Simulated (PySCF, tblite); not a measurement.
# C₂H₁₁AsSSi₂: geometry, infrared bands and NMR shifts

What infrared bands and NMR shifts should C₂H₁₁AsSSi₂ (`C[As](C)[SiH2]S[SiH3]`) show?

Computed with tblite 0.8.0 and PySCF 2.14.0, with density-fitted response routines of our own, on a single molecule in the gas phase. Atoms are numbered from 0 throughout.

## 1. The molecule as given

17 atoms, charge 0, multiplicity 1; geometry from: force field or distance geometry start.

Bonds of the start (Å): C0–As1 1.97, As1–C2 1.97, As1–Si3 2.33, Si3–S4 2.15, S4–Si5 2.15, C0–H6 1.12, C0–H7 1.11, C0–H8 1.11, C2–H9 1.10, C2–H10 1.12, C2–H11 1.11, Si3–H12 1.49, Si3–H13 1.47, Si5–H14 1.46, Si5–H15 1.48, Si5–H16 1.47.

## 2. Geometry optimisation with GFN2-xTB

What the job is given:

```
{"job": {"kind": "relax", "xc": "GFN2-xTB", "basis": "xTB"}, "charge": 0, "multiplicity": 1}
C     -1.632400     1.942100     0.232200
As    -0.538200     0.700400    -0.829600
C     -1.899600    -0.723100    -0.828600
Si     0.536900    -0.157000     1.050300
S      1.483200    -2.033400     0.579000
Si     2.991200    -1.090000    -0.632300
H     -2.441400     2.360100    -0.417900
H     -2.097100     1.434200     1.104400
H     -1.000900     2.774100     0.601000
H     -1.459300    -1.668100    -1.184100
H     -2.731100    -0.428800    -1.522000
H     -2.329100    -0.878000     0.186400
H     -0.461600    -0.397700     2.126400
H      1.537400     0.799400     1.547500
H      3.919900    -2.104800    -1.131300
H      3.741600    -0.117400     0.195500
H      2.373500    -0.400000    -1.767600
```

Command:

```console
OMP_NUM_THREADS=1 python probes_run.py task.json out
```

This one command runs all jobs of the session in turn.

The program printed:

```text
step      E/eV     max force
  0    -517.28828    0.866
  1    -517.34624    0.435
  2    -517.37717    0.385
  3    -517.38651    0.328
  4    -517.40871    0.277
  5    -517.41700    0.278
  6    -517.43130    0.286
  7    -517.43726    0.204
  8    -517.44181    0.216
  9    -517.44580    0.238
 10    -517.45090    0.177
 11    -517.45584    0.176
 12    -517.45996    0.152
 13    -517.46322    0.193
 14    -517.46603    0.152
 15    -517.46831    0.131
 16    -517.47023    0.126
 17    -517.47215    0.170
 18    -517.47433    0.210
 19    -517.47668    0.174
 20    -517.47875    0.118
 21    -517.48031    0.105
 22    -517.48150    0.097
 23    -517.48234    0.098
 24    -517.48290    0.060
 25    -517.48330    0.048
 26    -517.48368    0.049
 27    -517.48408    0.051
 28    -517.48445    0.052
 29    -517.48475    0.043
 30    -517.48498    0.033
 31    -517.48523    0.036
 32    -517.48553    0.063
 33    -517.48587    0.071
 34    -517.48619    0.049
 35    -517.48647    0.042
 36    -517.48670    0.035
 37    -517.48692    0.051
 38    -517.48712    0.048
 39    -517.48729    0.029
 40    -517.48742    0.029
 41    -517.48757    0.044
 42    -517.48778    0.046
 43    -517.48802    0.049
 44    -517.48819    0.039
 45    -517.48829    0.028
 46    -517.48836    0.033
 47    -517.48843    0.027
 48    -517.48851    0.034
 49    -517.48857    0.031
 50    -517.48863    0.023
 51    -517.48868    0.021
 52    -517.48871    0.013
 53    -517.48874    0.011
 54    -517.48875    0.010
 55    -517.48877    0.014
 56    -517.48881    0.023
 57    -517.48888    0.033
 58    -517.48897    0.033
 59    -517.48906    0.021
 60    -517.48912    0.021
 61    -517.48917    0.021
 62    -517.48924    0.029
 63    -517.48934    0.031
 64    -517.48946    0.028
 65    -517.48958    0.033
 66    -517.48970    0.028
 67    -517.48984    0.040
 68    -517.48996    0.036
 69    -517.49003    0.018
 70    -517.49005    0.011
 71    -517.49008    0.013
 72    -517.49011    0.019
 73    -517.49016    0.025
 74    -517.49022    0.027
 75    -517.49027    0.019
 76    -517.49031    0.013
 77    -517.49033    0.012
 78    -517.49037    0.017
 79    -517.49043    0.028
 80    -517.49053    0.035
 81    -517.49067    0.031
 82    -517.49079    0.026
 83    -517.49086    0.015
 84    -517.49090    0.019
 85    -517.49094    0.022
 86    -517.49100    0.020
 87    -517.49105    0.017
 88    -517.49111    0.021
 89    -517.49119    0.022
 90    -517.49132    0.041
 91    -517.49158    0.068
 92    -517.49195    0.080
 93    -517.49231    0.059
 94    -517.49247    0.022
 95    -517.49252    0.016
 96    -517.49255    0.016
 97    -517.49264    0.017
 98    -517.49270    0.014
 99    -517.49281    0.013
100    -517.49291    0.016
101    -517.49301    0.021
102    -517.49311    0.025
103    -517.49320    0.020
104    -517.49322    0.049
105    -517.49343    0.026
106    -517.49361    0.026
107    -517.49378    0.037
108    -517.49393    0.034
109    -517.49411    0.031
110    -517.49428    0.032
111    -517.49453    0.045
112    -517.49481    0.044
113    -517.49499    0.032
114    -517.49511    0.031
115    -517.49525    0.030
116    -517.49543    0.050
117    -517.49567    0.054
118    -517.49584    0.057
119    -517.49603    0.028
120    -517.49615    0.022
121    -517.49630    0.024
122    -517.49642    0.027
123    -517.49657    0.020
124    -517.49664    0.016
125    -517.49668    0.015
126    -517.49673    0.020
127    -517.49680    0.019
128    -517.49687    0.017
129    -517.49693    0.014
130    -517.49697    0.016
131    -517.49701    0.020
132    -517.49706    0.020
133    -517.49713    0.024
134    -517.49718    0.015
135    -517.49727    0.029
136    -517.49737    0.035
137    -517.49747    0.029
138    -517.49753    0.020
139    -517.49759    0.022
140    -517.49765    0.021
141    -517.49773    0.025
142    -517.49781    0.021
143    -517.49786    0.011
144    -517.49788    0.009
```

Step by step: (not every step is listed)

```tsv
step	energy from step 0 (eV)	largest force (eV/Å)
0	0.0000	0.8663
1	-0.0580	0.4352
2	-0.0889	0.3846
3	-0.0982	0.3279
4	-0.1204	0.2774
5	-0.1287	0.2775
6	-0.1430	0.2858
7	-0.1490	0.2040
8	-0.1535	0.2163
21	-0.1920	0.1055
34	-0.1979	0.0488
47	-0.2002	0.0266
60	-0.2008	0.0209
73	-0.2019	0.0254
86	-0.2027	0.0196
99	-0.2045	0.0131
112	-0.2065	0.0440
125	-0.2084	0.0147
138	-0.2092	0.0205
139	-0.2093	0.0218
140	-0.2094	0.0209
141	-0.2095	0.0253
142	-0.2095	0.0208
143	-0.2096	0.0114
144	-0.2096	0.0091
```

Distances of close pairs at the start and the end, largest changes first:

```tsv
bond	before (Å)	after (Å)	change (Å)
C2–H10	1.122	1.091	-0.031
C0–H6	1.119	1.090	-0.028
C2–H11	1.113	1.090	-0.023
C0–H7	1.111	1.089	-0.022
Si3–H12	1.488	1.466	-0.021
Si5–H15	1.481	1.460	-0.021
S4–Si5	2.152	2.132	-0.020
C0–H8	1.108	1.089	-0.018
```

The end geometry stands in the next job.

## 3. Vibrational analysis with GFN2-xTB

What the job is given:

```
{"job": {"kind": "ir", "xc": "GFN2-xTB", "basis": "xTB"}, "charge": 0, "multiplicity": 1}
C     -1.748623     1.985357     0.337308
As    -0.434919     0.872193    -0.627736
C     -1.626699    -0.661059    -0.997576
Si     0.529940    -0.004289     1.300369
S      1.703435    -1.783695     0.911707
Si     2.845727    -1.226081    -0.800099
H     -2.457711     2.420763    -0.367317
H     -2.306421     1.404693     1.070655
H     -1.243926     2.803257     0.850306
H     -1.039779    -1.534350    -1.281462
H     -2.297916    -0.421154    -1.823673
H     -2.227486    -0.913080    -0.124327
H     -0.371452    -0.507123     2.341925
H      1.451449     0.943588     1.940605
H      3.723941    -2.363845    -1.004603
H      3.565511     0.007373    -0.495565
H      1.927933    -1.010520    -1.921079
```

The program printed:

```text
mode    cm-1     km/mol
  1      11.3      4.26
  2      35.7      0.95
  3      64.9      3.53
  4      95.2      0.42
  5     120.2      0.20
  6     148.3      0.54
  7     154.8      0.23
  8     159.4      1.78
  9     180.0      2.91
 10     223.8      1.28
 11     349.3      6.92
 12     398.1     30.89
 13     481.2      6.50
 14     513.1     87.79
 15     530.7     49.33
 16     558.9     74.10
 17     568.1     19.55
 18     571.8     60.00
 19     595.2     31.43
 20     681.6    479.91
 21     749.6    113.12
 22     764.8     35.90
 23     770.3    205.72
 24     782.0    307.67
 25     788.5    367.47
 26     812.5     28.05
 27     826.8     39.91
 28     853.8     69.47
 29    1310.4      0.32
 30    1321.4      1.73
 31    1452.8      0.17
 32    1461.7      1.96
 33    1462.5      5.99
 34    1471.0      3.09
 35    2192.8    253.34
 36    2223.1    166.28
 37    2231.1    289.22
 38    2279.9    229.59
 39    2364.7    218.23
 40    2968.4     30.99
 41    2977.2     21.30
 42    2977.4     45.96
 43    2982.2     23.89
 44    2988.0     41.11
 45    2991.8     20.71
```

Which atoms move in the most intense modes:

```tsv
cm⁻¹	km/mol	atoms
682	479.9	H12 50 %, H13 30 %
770	205.7	H16 34 %, H14 32 %, H15 16 %
782	307.7	H12 40 %, H13 37 %
788	367.5	H16 42 %, H15 40 %
2193	253.3	H13 93 %
2231	289.2	H16 90 %
2280	229.6	H15 95 %
2365	218.2	H14 97 %
```

## 4. Nuclear shieldings: PBE0/pcSseg-1

The job, as its differences from that of step 3:

```diff
@@ -1,2 +1,2 @@
-{"job": {"kind": "ir", "xc": "GFN2-xTB", "basis": "xTB"}, "charge": 0, "multiplicity": 1}
+{"job": {"kind": "nmr", "xc": "PBE0", "basis": "pcSseg-1"}, "charge": 0, "multiplicity": 1}
 C     -1.748623     1.985357     0.337308
```

Level: GIAO PBE0/pcSseg-1 NMR shielding, non-relativistic, gas phase.

The program printed:

```text
coarse grid: 64024 points
cycle   1  E = -3294.8343609953  dE = -6.662e-01  |g| = 7.798e-01  |ddm| = 3.795e+00
cycle   2  E = -3294.8124575690  dE =  2.190e-02  |g| = 6.964e-01  |ddm| = 9.860e-01
cycle   3  E = -3294.8876089284  dE = -7.515e-02  |g| = 1.360e-01  |ddm| = 7.165e-01
cycle   4  E = -3294.8924138319  dE = -4.805e-03  |g| = 2.761e-02  |ddm| = 1.965e-01
cycle   5  E = -3294.8926350153  dE = -2.212e-04  |g| = 4.105e-03  |ddm| = 3.645e-02
cycle   6  E = -3294.8926383594  dE = -3.344e-06  |g| = 1.656e-03  |ddm| = 6.017e-03
final grid: 130184 points
cycle   7  E = -3294.8926558880  dE =  3.988e-07  |g| = 2.140e-03  |ddm| = 5.578e-03
cycle   8  E = -3294.8926549130  dE =  9.750e-07  |g| = 2.895e-03  |ddm| = 6.059e-03
cycle   9  E = -3294.8926571933  dE = -2.280e-06  |g| = 1.451e-04  |ddm| = 3.289e-03
cycle  10  E = -3294.8926571988  dE = -5.481e-09  |g| = 3.350e-05  |ddm| = 2.279e-04
cycle  11  E = -3294.8926571990  dE = -2.551e-10  |g| = 2.697e-06  |ddm| = 3.569e-05
converged SCF energy = -3294.8926571990

GIAO shielding tensors (ppm)
atom      isotropic    diamagn.    paramagn.     s11        s22        s33       span
  0 C      179.252     248.438     -69.186    163.474    181.920    192.362     28.889
  1 As    1661.959    2879.251   -1217.292   1487.829   1682.640   1815.409    327.580
  2 C      178.193     250.058     -71.865    164.373    178.569    191.637     27.265
  3 Si     367.981     880.852    -512.872    310.291    361.486    432.164    121.873
  4 S      844.527    1060.475    -215.948    793.963    844.353    895.265    101.302
  5 Si     409.653     879.943    -470.291    376.112    402.671    450.175     74.063
  6 H       30.431      29.061       1.369     24.759     27.047     39.486     14.727
  7 H       30.780      30.471       0.310     24.989     28.874     38.477     13.488
  8 H       30.880      29.705       1.175     25.058     27.555     40.027     14.969
  9 H       30.402      31.421      -1.019     24.062     29.025     38.118     14.056
 10 H       30.476      30.026       0.450     25.000     26.986     39.441     14.440
 11 H       30.761      31.394      -0.633     25.767     28.126     38.389     12.622
 12 H       26.776      30.053      -3.277     21.974     25.979     32.373     10.399
 13 H       26.482      30.011      -3.529     21.424     25.620     32.402     10.978
 14 H       27.154      28.671      -1.516     23.067     24.435     33.961     10.895
 15 H       27.091      29.338      -2.248     23.632     24.794     32.846      9.213
 16 H       26.940      30.476      -3.536     21.650     27.984     31.185      9.535
```

Run time: 2.4 min. Hardware: 1 thread of Intel Xeon at 2.50GHz, shared host; peak memory 1 GiB.

The references, computed at this level on geometries of the same kind, shield at (ppm): ¹H TMS 31.72, ¹³C TMS 186.9, ²⁹Si TMS 349.2, ³³S CS2 504, ⁷⁵As AsH3 1989. Their shielding less the atom's gives the shift. The references are single molecules in the gas phase. Shifts against hydride references such as AlH4− lie on their own scale. Atoms listed in one row are averaged.

```tsv
atoms	environment	σ (ppm)	δ (ppm)
C0, C2	methyl carbon bonded to As	178.7	8.2
H12, H13	hydrogen on a silicon bonded to As, S	26.63	5.09
H14, H15, H16	hydrogen on a silicon bonded to S	27.06	4.66
H6, H7, H8, H9, H10, H11	hydrogen on a methyl carbon bonded to As	30.62	1.10
As1	arsenic bonded to 2 C, Si	1662	327
Si3	silicon bonded to As, S, 2 H	368.0	-18.8
Si5	silicon bonded to S, 3 H	409.7	-60.5
S4	sulfur bonded to 2 Si	845	-341
```

Charges from the same density, by scheme (e):

```tsv
atoms	Mulliken	IAO	Hirshfeld	ESP fit
C0, C2	-0.41	-0.60	-0.17	-0.18
As1	-0.22	0.26	0.14	-0.17
Si3	0.51	0.45	0.23	0.36
S4	-0.54	-0.43	-0.19	-0.38
Si5	0.45	0.54	0.29	0.34
```

Mayer bond orders: C0–As1 1.02, As1–C2 1.01, As1–Si3 0.89, Si3–S4 0.93, S4–Si5 0.95.

Orbitals, density, ELF and potential are computed afterwards from the orbital file.

Frontier orbitals at PBE0/pcSseg-1, with the share of their density that lies nearest to each atom:

```tsv
orbital	energy (eV)	lies on
HOMO	-6.81	As1 43 %; S4 26 %; Si3 8 %
LUMO	-0.46	Si3 16 %; As1 13 %; S4 12 %
```

ELF in a plane through or near 5 of the atoms.

Ten even steps from '0' (0.00) to '9' (1.00):
```
0000000000000000000000000000
0000000000000000000000000000
0000000000000000000000000000
0000000000001100000000000000
0000000000015500003300000000
0000003630003200089950000000
0000018992000000099970000000
0000039997000121179930000000
0000029997102553464675100000
0001334223105726286999400000
0003772016405646255999400000
0004874499902622320487000000
0001432699920244200000000000
0000000399900001221000000000
0000000078600001685000000000
0000000000000001796000000000
0000000000000000110000000000
0000000000000000000000000000
0000000000000000000000000000
0000000000000000000000000000
```
The map spans 14.2 Å across and 10.3 Å up, centred on the molecule. Atoms in the plane (x, y in Å): As1 (0.7, -0.1), H6 (3.2, 0.1), H8 (2.5, 1.7), H15 (-3.2, 1.1), H16 (-2.4, -1.2).

log10 of the density (e/Å³) in the same plane.

Ten even steps from ' ' (-4.0) to '@' (2.1):
```
                                                        
                                                        
                      ........                          
                  ....::::::::..........                
          ..........::::----::::::::----::..            
        ..::::----::::--------::--======--::..          
        ::::======----------------++**++==--::          
      ..::--++****==----==========++****++==::..        
    ..::--==++****++==--==++++**++******++==--::        
    ..::====++****++====++++##%%**********++--::        
  ..::--==++++++**++++==++++%%@@##++++****++--::        
  ....--====++++****++====++******++======--::..        
    ..::----==++****++==--==++++++==----::::..          
      ..::::----==++==------========--::..              
        ....::::------::::----======--::..              
            ....::::::....::::--====--::                
                          ..::::::::::..                
                              ......                    
                                                        
                                                        
```
The map spans 14.2 Å across and 10.3 Å up, centred on the molecule. Atoms in the plane (x, y in Å): As1 (0.7, -0.1), H6 (3.2, 0.1), H8 (2.5, 1.7), H15 (-3.2, 1.1), H16 (-2.4, -1.2).

On the surface of density 0.002 e/bohr³ the electrostatic potential runs from -0.99 V near S4 to 1.10 V near H14.

## 5. Summary of results

```
                                                               quantity                 value
                              strongest single infrared mode (GFN2-xTB)  682 cm⁻¹, 480 km/mol
                                           zero-point energy (GFN2-xTB)         72.1 kcal/mol
¹³C shifts against TMS (PBE0/pcSseg-1, means over atoms taken as alike)               8.2 ppm
 ¹H shifts against TMS (PBE0/pcSseg-1, means over atoms taken as alike)  5.09, 4.66, 1.10 ppm
                               ⁷⁵As shifts against AsH3 (PBE0/pcSseg-1)               327 ppm
                                ²⁹Si shifts against TMS (PBE0/pcSseg-1)      -18.8, -60.5 ppm
                                 ³³S shifts against CS2 (PBE0/pcSseg-1)              -341 ppm
                                  surface potential, least and greatest    -0.99 V and 1.10 V
```

What this shows: Relaxing lowered the energy by 0.210 eV in 144 steps; the close pair that moved most is C2–H10, from 1.122 to 1.091 Å. All 45 modes are real, so the xTB geometry is a minimum. The strongest single mode, at 682 cm⁻¹, moves mainly H12 and H13. GFN2-xTB is a fitted tight-binding method: band positions and strengths are rough. Its intensities can rank the bands wrongly. At PBE0/pcSseg-1: The widest tensor belongs to As1: span 328 ppm, with a paramagnetic part of -1217 ppm. By nearest atom (PBE0/pcSseg-1), the HOMO sits on As1 43 %; S4 26 % and the LUMO on Si3 16 %; As1 13 %. Spin-orbit coupling is left out, which matters for shieldings and couplings at and beside the heavy atoms.
